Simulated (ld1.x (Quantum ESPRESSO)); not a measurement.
**A TM potential for Co, from input to tests**

Task: generate the file, and judge it by its errors in other configurations, its logarithmic derivatives, its ghosts and its cutoff.

Program: ld1.x (Quantum ESPRESSO) 7.5. Reference atom: PBEsol, scalar-relativistic, spherical and spin-unpolarised. All values are calculated.

### Step 1. Settings

Typed settings, in words:

- element: cobalt (Co, Z = 27)
- type: norm-conserving Troullier–Martins (Kleinman–Bylander form)
- frozen core: [Ne]
- valence charge: 17
- reference configuration: 3s2 3p6 3d7.5 4s1.5 4p0
- partial waves: 3p (bound): rc 1.10 bohr; 3d (bound): rc 1.25 bohr; 3s (bound): rc 1.20 bohr
- occupied shells without a wave: 4s
- local potential: the s channel
- core correction: a·sin(br)/r model core inside 0.65 bohr

### Step 2. The generation run

Co.in reads:

```
 &input
   title='Co', zed=27., rel=1, dft='PBESOL', iswitch=3,
   config='[Ar] 3d7.5 4s1.5 4p0',
   nld=3, rlderiv=1.35, eminld=-9.0, emaxld=5.0, deld=0.04
 /
 &inputp
   pseudotype=2, tm=.true., lloc=0,
   nlcc=.true., rcore=0.65,
   file_pseudopw='Co.UPF', file_wfcaegen='ae.wfc', file_wfcncgen='nc.wfc', file_beta='beta', file_chi='chi'
 /
3
3P  2  1   6.00   0.00  1.10  1.10  0.0
3D  3  2   7.50   0.00  1.25  1.25  0.0
3S  1  0   2.00   0.00  1.20  1.20  0.0
 &test
   configts(1)='3s2 3p6 3d7.5 4s1.5 4p0'
 /
```

Launch:

```bash
$ ld1.x < Co.in > Co.out
```

The output, Co.out (without the banner and most projector matrices):

```text
     Program LD1 v.7.5
     --------------------------- All-electron run ----------------------------

     Co
     scalar relativistic calculation

     atomic number is 27.00
     dft =PBESOL   lsd =0 sic =0 latt =0  beta=0.20 tr2=1.0E-14
     Exchange-correlation= PBESOL
                           (   1   4  10   8   0   0   0)
     mesh =1193 r(mesh) =  99.89935 a.u. xmin = -7.00 dx = 0.01250
     1 Ry =  13.60569312 eV, c = 137.03599908

     n l     nl                  e(Ry)          e(Ha)          e(eV)
     1 0     1S 1( 2.00)      -557.3381      -278.6691     -7582.9716
     2 0     2S 1( 2.00)       -65.7938       -32.8969      -895.1707
     2 1     2P 1( 6.00)       -56.3427       -28.1713      -766.5811
     3 0     3S 1( 2.00)        -7.3164        -3.6582       -99.5440
     3 1     3P 1( 6.00)        -4.6298        -2.3149       -62.9913
     3 2     3D 1( 7.50)        -0.4461        -0.2231        -6.0697
     4 0     4S 1( 1.50)        -0.3605        -0.1802        -4.9047
     4 1     4P 1( 0.00)        -0.0725        -0.0363        -0.9867

     final scf error:  5.6E-15 reached in  28 iterations

     Etot =   -2783.876374 Ry,   -1391.938187 Ha,  -37876.567637 eV

     Ekin =    2819.475565 Ry,    1409.737783 Ha,   38360.919305 eV
     Encl =   -6676.339464 Ry,   -3338.169732 Ha,  -90836.225936 eV
     Eh   =    1189.303762 Ry,     594.651881 Ha,   16181.302019 eV
     Exc  =    -116.316237 Ry,     -58.158118 Ha,   -1582.563025 eV

     normalization and overlap integrals

     s(1S/1S) =  1.000000  <r> =   0.0562  <r2> =    0.0043  r(max) =   0.0366
     s(2S/2S) =  1.000000  <r> =   0.2557  <r2> =    0.0772  r(max) =   0.2131
     s(2P/2P) =  1.000000  <r> =   0.2251  <r2> =    0.0622  r(max) =   0.1723
     s(3S/3S) =  1.000000  <r> =   0.7761  <r2> =    0.6964  r(max) =   0.6731
     s(3P/3P) =  1.000000  <r> =   0.8200  <r2> =    0.7953  r(max) =   0.6816
     s(3D/3D) =  1.000000  <r> =   1.1239  <r2> =    1.7571  r(max) =   0.6731
     s(4S/4S) =  1.000000  <r> =   2.9841  <r2> =   10.4353  r(max) =   2.3790
     s(4P/4P) =  1.000000  <r> =   4.7211  <r2> =   27.3440  r(max) =   3.4184

     ------------------------ End of All-electron run ------------------------

     --------------------- Generating NC pseudopotential ---------------------

      Generating local pot.: lloc=0, matching radius rcloc =   1.2000

      Computing core charge for nlcc:

       r > 0.66 : true rho core
       r < 0.66 : rho core = a sin(br)/r    a=   1.72  b=   4.26

      Integrated core pseudo-charge :   1.77

      Wfc   3P  rcut= 1.110  Using Troullier-Martins method

      Wfc   3D  rcut= 1.258  Using Troullier-Martins method

     ------------------- End of pseudopotential generation -------------------

     [... the all-electron block is printed once more ...]


     Computing logarithmic derivative in   1.34707
     Computing logarithmic derivative in   1.34707
     Computing the partial wave expansion
       no projector for channel:   0
     R is outside the sphere for l=    1 j= 0.00
     R is outside the sphere for l=    2 j= 0.00

     ---------------------- Testing the pseudopotential ----------------------

     Co
     scalar relativistic calculation

     atomic number is 27.00   valence charge is 17.00
     dft =PBESOL   lsd =0 sic =0 latt =0  beta=0.20 tr2=1.0E-14
     mesh =1193 r(mesh) =  99.89935 xmin = -7.00 dx = 0.01250

     n l     nl             e AE (Ry)        e PS (Ry)    De AE-PS (Ry)
     1 0     3S   1( 2.00)       -7.31635       -7.31635       -0.00000
     2 1     3P   1( 6.00)       -4.62977       -4.62981        0.00003
     3 2     3D   1( 7.50)       -0.44612       -0.44612        0.00000
     2 0     4S   1( 1.50)       -0.36049       -0.40627        0.04578  !
     3 1     4P   1( 0.00)       -0.07252       -0.07712        0.00460

     eps = 8.0E-15  iter = 23

     Etot =   -2783.876374 Ry,   -1391.938187 Ha,  -37876.567637 eV
     Etotps =  -291.848465 Ry,    -145.924232 Ha,   -3970.800649 eV

     Ekin =     154.925827 Ry,      77.462913 Ha,    2107.873253 eV
     Encl =    -614.029102 Ry,    -307.014551 Ha,   -8354.291536 eV
     Ehrt =     253.220482 Ry,     126.610241 Ha,    3445.240172 eV
     Ecxc =     -30.900122 Ry,     -15.450061 Ha,    -420.417577 eV
     (Ecc =      -0.792931 Ry,      -0.396466 Ha,     -10.788377 eV)
     Epseu=     -55.065549 Ry,     -27.532774 Ha,    -749.204961 eV

     ---------------------- End of pseudopotential test ----------------------
```

It took 3.3 s on 1 thread of Intel Xeon Platinum 8488C, shared host. (Generation and the later configuration tests together.)

All-electron and pseudo partial waves u(r) = r·R(r), from the program's wave files:

```
r (bohr)    3s AE   3s PS   3d AE   3d PS
   0.062   0.1313  0.1467  0.0255  0.0042
   0.125  -0.5133  0.2940  0.1284  0.0330
   0.188  -0.6658  0.4381  0.2808  0.1042
   0.250  -0.4203  0.5749  0.4411  0.2210
   0.312  -0.0095  0.7048  0.5873  0.3757
   0.375   0.4167  0.8276  0.7100  0.5518
   0.438   0.7706  0.9378  0.8033  0.7214
   0.500   1.0217  1.0303  0.8675  0.8596
   0.562   1.1777  1.1028  0.9073  0.9553
   0.625   1.2538  1.1515  0.9273  1.0062
   0.688   1.2652  1.1716  0.9308  1.0161
   0.750   1.2316  1.1622  0.9222  0.9969
   0.812   1.1681  1.1251  0.9050  0.9608
   0.875   1.0851  1.0632  0.8812  0.9168
   0.938   0.9926  0.9837  0.8531  0.8722
   1.000   0.8985  0.8959  0.8229  0.8312
   1.062   0.8058  0.8054  0.7913  0.7939
   1.125   0.7158  0.7158  0.7584  0.7589
   1.188   0.6318  0.6318  0.7256  0.7256
   1.250   0.5558  0.5558  0.6937  0.6937
   1.312   0.4868  0.4868  0.6625  0.6625
   1.375   0.4239  0.4239  0.6318  0.6318
   1.438   0.3680  0.3680  0.6021  0.6021
   1.500   0.3192  0.3192  0.5741  0.5741
   1.562   0.2763  0.2763  0.5473  0.5473
   1.625   0.2382  0.2382  0.5212  0.5212
```

### Step 3. Testing the new file in other configurations

Co.test.in reads:

```
 &input
   title='Co', zed=27., rel=1, dft='PBESOL', iswitch=2,
   config='[Ar] 3d7.5 4s1.5 4p0'
 /
 &test
   file_pseudo='Co.UPF', nconf=8,
   configts(1)='3s2 3p6 3d7.5 4s1.5 4p0',
   configts(2)='3s2 3p6 3d7 4s2 4p0',
   configts(3)='3s2 3p6 3d7 4s1 4p0',
   configts(4)='3s2 3p6 3d7 4s0 4p0',
   configts(5)='3s2 3p6 3d6 4s2 4p1',
   configts(6)='3s2 3p6 3d8 4s0 4p0',
   configts(7)='3s2 3p5 3d7 4s2 4p0',
   configts(8)='3s1 3p6 3d7 4s2 4p0'
 /
```

Launch:

```bash
$ ld1.x < Co.test.in > Co.test.out
```

Co.test.out, the pseudopotential blocks:

```text
     ---------------------- Testing the pseudopotential ----------------------

     Co
     scalar relativistic calculation

     atomic number is 27.00   valence charge is 17.00
     dft =PBESOL   lsd =0 sic =0 latt =0  beta=0.20 tr2=1.0E-14
     mesh =1193 r(mesh) =  99.89935 xmin = -7.00 dx = 0.01250

     n l     nl             e AE (Ry)        e PS (Ry)    De AE-PS (Ry)
     1 0     3S   1( 2.00)       -7.31635       -7.31635       -0.00000
     2 1     3P   1( 6.00)       -4.62977       -4.62981        0.00003
     3 2     3D   1( 7.50)       -0.44612       -0.44612        0.00000
     2 0     4S   1( 1.50)       -0.36049       -0.40627        0.04578  !
     3 1     4P   1( 0.00)       -0.07252       -0.07712        0.00460

     eps = 4.2E-15  iter = 35

     Etot =   -2783.876374 Ry,   -1391.938187 Ha,  -37876.567637 eV
     Etotps =  -291.848464 Ry,    -145.924232 Ha,   -3970.800643 eV

     Ekin =     154.925827 Ry,      77.462914 Ha,    2107.873261 eV
     Encl =    -614.029102 Ry,    -307.014551 Ha,   -8354.291534 eV
     Ehrt =     253.220482 Ry,     126.610241 Ha,    3445.240170 eV
     Ecxc =     -30.900122 Ry,     -15.450061 Ha,    -420.417577 eV
     (Ecc =      -0.792931 Ry,      -0.396466 Ha,     -10.788377 eV)
     Epseu=     -55.065549 Ry,     -27.532775 Ha,    -749.204963 eV

     ---------------------- End of pseudopotential test ----------------------

     ---------------------- Testing the pseudopotential ----------------------

     Co
     [...]
     n l     nl             e AE (Ry)        e PS (Ry)    De AE-PS (Ry)
     1 0     3S   1( 2.00)       -7.50696       -7.48725       -0.01971  !
     2 1     3P   1( 6.00)       -4.81492       -4.79599       -0.01892  !
     3 2     3D   1( 7.00)       -0.60486       -0.58701       -0.01785  !
     2 0     4S   1( 2.00)       -0.40343       -0.44593        0.04251  !
     3 1     4P   1( 0.00)       -0.09167       -0.09173        0.00006

     eps = 9.9E-15  iter = 21

     Etot =   -2783.805460 Ry,   -1391.902730 Ha,  -37875.602796 eV
     Etotps =  -291.803899 Ry,    -145.901950 Ha,   -3970.194302 eV
     dEtot_ae =       0.070914 Ry
     dEtot_ps =       0.044565 Ry,   Delta E=       0.026349 Ry

     [...]
     ---------------------- End of pseudopotential test ----------------------

     ---------------------- Testing the pseudopotential ----------------------

     Co
     [...]
     n l     nl             e AE (Ry)        e PS (Ry)    De AE-PS (Ry)
     1 0     3S   1( 2.00)       -8.15564       -8.18321        0.02758  !
     2 1     3P   1( 6.00)       -5.46461       -5.49205        0.02743  !
     3 2     3D   1( 7.00)       -1.24860       -1.27526        0.02666  !
     2 0     4S   1( 1.00)       -0.93769       -1.03454        0.09686  !
     3 1     4P   1( 0.00)       -0.54515       -0.58742        0.04228  !

     eps = 9.9E-15  iter = 52

     Etot =   -2783.140642 Ry,   -1391.570321 Ha,  -37866.557492 eV
     Etotps =  -291.070629 Ry,    -145.535314 Ha,   -3960.217651 eV
     dEtot_ae =       0.735732 Ry
     dEtot_ps =       0.777836 Ry,   Delta E=      -0.042104 Ry

     [...]
     ---------------------- End of pseudopotential test ----------------------

     ---------------------- Testing the pseudopotential ----------------------

     Co
     [...]
     n l     nl             e AE (Ry)        e PS (Ry)    De AE-PS (Ry)
     1 0     3S   1( 2.00)       -8.90546       -8.98858        0.08312  !
     2 1     3P   1( 6.00)       -6.21507       -6.29643        0.08136  !
     3 2     3D   1( 7.00)       -1.98701       -2.06583        0.07882  !
     2 0     4S   1( 0.00)       -1.52376       -1.69182        0.16805  !
     3 1     4P   1( 0.00)       -1.06215       -1.16872        0.10658  !

     eps = 9.9E-15  iter =107

     Etot =   -2781.913433 Ry,   -1390.956717 Ha,  -37849.860468 eV
     Etotps =  -289.712037 Ry,    -144.856018 Ha,   -3941.733066 eV
     dEtot_ae =       1.962941 Ry
     dEtot_ps =       2.136428 Ry,   Delta E=      -0.173487 Ry

     [...]
     ---------------------- End of pseudopotential test ----------------------

     ---------------------- Testing the pseudopotential ----------------------

     Co
     [...]
     n l     nl             e AE (Ry)        e PS (Ry)    De AE-PS (Ry)
     1 0     3S   1( 2.00)       -8.09033       -8.04212       -0.04822  !
     2 1     3P   1( 6.00)       -5.38428       -5.33774       -0.04654  !
     3 2     3D   1( 6.00)       -1.11590       -1.07012       -0.04578  !
     2 0     4S   1( 2.00)       -0.57290       -0.62707        0.05416  !
     3 1     4P   1( 1.00)       -0.19249       -0.18772       -0.00477

     eps = 9.1E-15  iter = 21

     Etot =   -2783.093167 Ry,   -1391.546584 Ha,  -37865.911564 eV
     Etotps =  -291.119556 Ry,    -145.559778 Ha,   -3960.883335 eV
     dEtot_ae =       0.783207 Ry
     dEtot_ps =       0.728909 Ry,   Delta E=       0.054298 Ry

     [...]
     ---------------------- End of pseudopotential test ----------------------

     ---------------------- Testing the pseudopotential ----------------------

     Co
     [...]
     n l     nl             e AE (Ry)        e PS (Ry)    De AE-PS (Ry)
     1 0     3S   1( 2.00)       -7.73979       -7.80909        0.06931  !
     2 1     3P   1( 6.00)       -5.06032       -5.12797        0.06765  !
     3 2     3D   1( 8.00)       -0.89828       -0.96312        0.06484  !
     2 0     4S   1( 0.00)       -0.81196       -0.92542        0.11347  !
     3 1     4P   1( 0.00)       -0.45747       -0.52320        0.06573  !

     eps = 9.5E-15  iter = 37

     Etot =   -2783.333427 Ry,   -1391.666714 Ha,  -37869.180467 eV
     Etotps =  -291.205203 Ry,    -145.602602 Ha,   -3962.048632 eV
     dEtot_ae =       0.542947 Ry
     dEtot_ps =       0.643261 Ry,   Delta E=      -0.100314 Ry

     [...]
     ---------------------- End of pseudopotential test ----------------------

     ---------------------- Testing the pseudopotential ----------------------

     Co
     [...]
     n l     nl             e AE (Ry)        e PS (Ry)    De AE-PS (Ry)
     1 0     3S   1( 2.00)       -8.72982       -8.70257       -0.02725  !
     2 1     3P   1( 5.00)       -6.02283       -5.99234       -0.03049  !
     3 2     3D   1( 7.00)       -1.73612       -1.71047       -0.02566  !
     2 0     4S   1( 2.00)       -1.07797       -1.16559        0.08763  !
     3 1     4P   1( 0.00)       -0.63788       -0.65998        0.02210  !

     eps = 6.4E-15  iter = 37

     Etot =   -2778.410605 Ry,   -1389.205303 Ha,  -37802.202063 eV
     Etotps =  -286.430848 Ry,    -143.215424 Ha,   -3897.090221 eV
     dEtot_ae =       5.465769 Ry
     dEtot_ps =       5.417616 Ry,   Delta E=       0.048153 Ry

     [...]
     ---------------------- End of pseudopotential test ----------------------

     ---------------------- Testing the pseudopotential ----------------------

     Co
     [...]
     n l     nl             e AE (Ry)        e PS (Ry)    De AE-PS (Ry)
     1 0     3S   1( 1.00)       -8.74754       -8.72739       -0.02015  !
     2 1     3P   1( 6.00)       -6.03939       -6.01366       -0.02572  !
     3 2     3D   1( 7.00)       -1.75173       -1.72604       -0.02569  !
     2 0     4S   1( 2.00)       -1.07809       -1.16701        0.08892  !
     3 1     4P   1( 0.00)       -0.63767       -0.66002        0.02235  !

     eps = 8.8E-15  iter = 37

     Etot =   -2775.702918 Ry,   -1387.851459 Ha,  -37765.362103 eV
     Etotps =  -283.718763 Ry,    -141.859382 Ha,   -3860.190428 eV
     dEtot_ae =       8.173456 Ry
     dEtot_ps =       8.129701 Ry,   Delta E=       0.043755 Ry

     [...]
     ---------------------- End of pseudopotential test ----------------------
```

Energies count from the reference configuration 3s2 3p6 3d7.5 4s1.5 4p0; the error is all-electron less pseudo.

| valence configuration | charge | ΔE all-electron (eV) | error AE − PS (meV) |
| --- | --- | --- | --- |
| 3s2 3p6 3d7 4s2 4p0 | 0 | 0.965 | +358 |
| 3s2 3p6 3d7 4s1 4p0 | +1 | 10.010 | -573 |
| 3s2 3p6 3d7 4s0 4p0 | +2 | 26.707 | -2360 |
| 3s2 3p6 3d6 4s2 4p1 | 0 | 10.656 | +739 |
| 3s2 3p6 3d8 4s0 4p0 | +1 | 7.387 | -1365 |
| 3s2 3p5 3d7 4s2 4p0 | +1 | 74.366 | +655 |
| 3s1 3p6 3d7 4s2 4p0 | +1 | 111.206 | +595 |

### Step 4. Does it scatter like the atom?

Taken from the files of the generation run. The phase is arctan(r·u′/u) with u = r·R, unwrapped, with energies in Ry. A pole is an energy at which the radial function vanishes at the test radius. The pseudo phase is shifted by a multiple of π to meet the all-electron one at the reference energy. Levels narrower than the energy grid can be missing from the poles. The last column is the largest difference on the grid between −1 and +1 Ry.

| channel | radius (bohr) | reference (Ry) | poles AE | poles PS | window around the reference with phases within 0.05 rad (Ry) | largest difference near zero (rad) |
| --- | --- | --- | --- | --- | --- | --- |
| s | 1.35 | -7.32 | -6.22 | -6.24 | below -0.8 | 0.118 |
| p | 1.35 | -4.63 | -3.26 | -3.29 | below 2.2 | 0.027 |
| d | 1.35 | -0.45 | 1.39 | 1.36 | the whole range | 0.003 |

Phases (rad) along the scan:

```
E (Ry)    s AE    s PS    d AE    d PS
 -9.00   0.920   0.907   1.320   1.319
 -8.52   0.599   0.579   1.313   1.311
 -8.04  -0.228  -0.245   1.304   1.303
 -7.56  -1.046  -1.047   1.295   1.293
 -7.08  -1.364  -1.365   1.285   1.283
 -6.60  -1.505  -1.507   1.273   1.271
 -6.12  -1.584  -1.587   1.259   1.257
 -5.64  -1.635  -1.641   1.244   1.241
 -5.16  -1.673  -1.680   1.225   1.222
 -4.68  -1.703  -1.712   1.203   1.200
 -4.20  -1.728  -1.739   1.175   1.172
 -3.72  -1.750  -1.764   1.139   1.136
 -3.24  -1.771  -1.788   1.092   1.088
 -2.76  -1.791  -1.812   1.024   1.020
 -2.28  -1.810  -1.837   0.921   0.916
 -1.80  -1.831  -1.863   0.743   0.737
 -1.32  -1.852  -1.891   0.396   0.391
 -0.84  -1.874  -1.924  -0.245  -0.247
 -0.36  -1.899  -1.961  -0.885  -0.885
  0.12  -1.926  -2.006  -1.232  -1.234
  0.60  -1.957  -2.060  -1.413  -1.415
  1.08  -1.993  -2.130  -1.521  -1.524
  1.56  -2.035  -2.220  -1.594  -1.599
  2.04  -2.085  -2.342  -1.649  -1.655
  2.52  -2.146  -2.512  -1.694  -1.702
  3.00  -2.221  -2.749  -1.734  -1.743
  3.48  -2.318  -3.058  -1.771  -1.781
  3.96  -2.443  -3.404  -1.807  -1.819
  4.44  -2.605  -3.716  -1.844  -1.859
  4.92  -2.812  -3.955  -1.884  -1.901
```

### Step 5. Cutoff and ghost test in a Bessel basis

This step uses the generator's waves and projectors in a separate script. Basis: spherical Bessel functions vanishing at 20 bohr, q² up to the cutoff; potential fixed at the reference.

All-electron valence levels (Ry): 3p -4.6298, 4p -0.0725, 3d -0.4461, 3s -7.3163, 4s -0.3605. The lowest levels of each channel (Ry) by cutoff; the last column sums, over occupied levels, occupation times the distance from the level at 400 Ry. A positive value at high cutoff is not a bound level.

```
cutoff (Ry)     p #1     p #2     d #1     s #1     s #2    f #1  Σ f·Δε (mRy)
          8  -1.4806  -0.0039   0.0611  -6.4202  -0.2766  0.1117       24685.9
         18  -3.2476  -0.0370   0.0605  -7.2266  -0.3876  0.1117       12300.2
         35  -4.3852  -0.0658   0.0592  -7.2554  -0.4036  0.1117        5383.7
         55  -4.6055  -0.0755   0.0344  -7.3077  -0.4049  0.1117        3768.9
         80  -4.6290  -0.0770  -0.2319  -7.3134  -0.4061  0.1117        1617.7
        120  -4.6295  -0.0771  -0.4355  -7.3158  -0.4062  0.1117          82.8
        140  -4.6297  -0.0771  -0.4449  -7.3163  -0.4062  0.1117           9.8
        200  -4.6298  -0.0771  -0.4459  -7.3163  -0.4063  0.1117           1.6
        260  -4.6298  -0.0771  -0.4460  -7.3163  -0.4063  0.1117           0.6
        350  -4.6298  -0.0771  -0.4461  -7.3163  -0.4063  0.1117           0.0
        400  -4.6298  -0.0771  -0.4461  -7.3163  -0.4063  0.1117           0.0
```

The sum stays within 10 mRy from 140 Ry and within 1 mRy from 260 Ry. The sum leaves out empty levels, which can need more. Ghost test: no level below the all-electron spectrum of its channel (p, d, s, f tested).

### Step 6. What came out

| quantity | value |
| --- | --- |
| cutoffs for 10 and 1 mRy, occupied levels | 140 Ry and 260 Ry |
| bound ghosts | none found |
| largest miss of a reference level | 623 meV (4s) |
| largest test error (AE − PS) | -2360 meV, for 3s2 3p6 3d7 4s0 4p0 |
| largest phase difference near zero energy, channels read | 0.118 rad |

What this shows: Already in the reference configuration the 4s level is off by 623 meV; it has no partial wave or projector of its own. By total energies transferability is poor: the largest error is 2360 meV on 26.7 eV, for 3s2 3p6 3d7 4s0 4p0. The potential is very hard: the looser tolerance needs 140 Ry. The slowest occupied level is 3d: taken alone it needs 160 Ry to come within 1 mRy, against 120 Ry for 3s. The Bessel-basis test finds no level below the valence levels. Near zero energy the largest phase difference among the channels read is 0.12 rad, in the s channel. These are tests on the free atom; a crystal test is still owed.
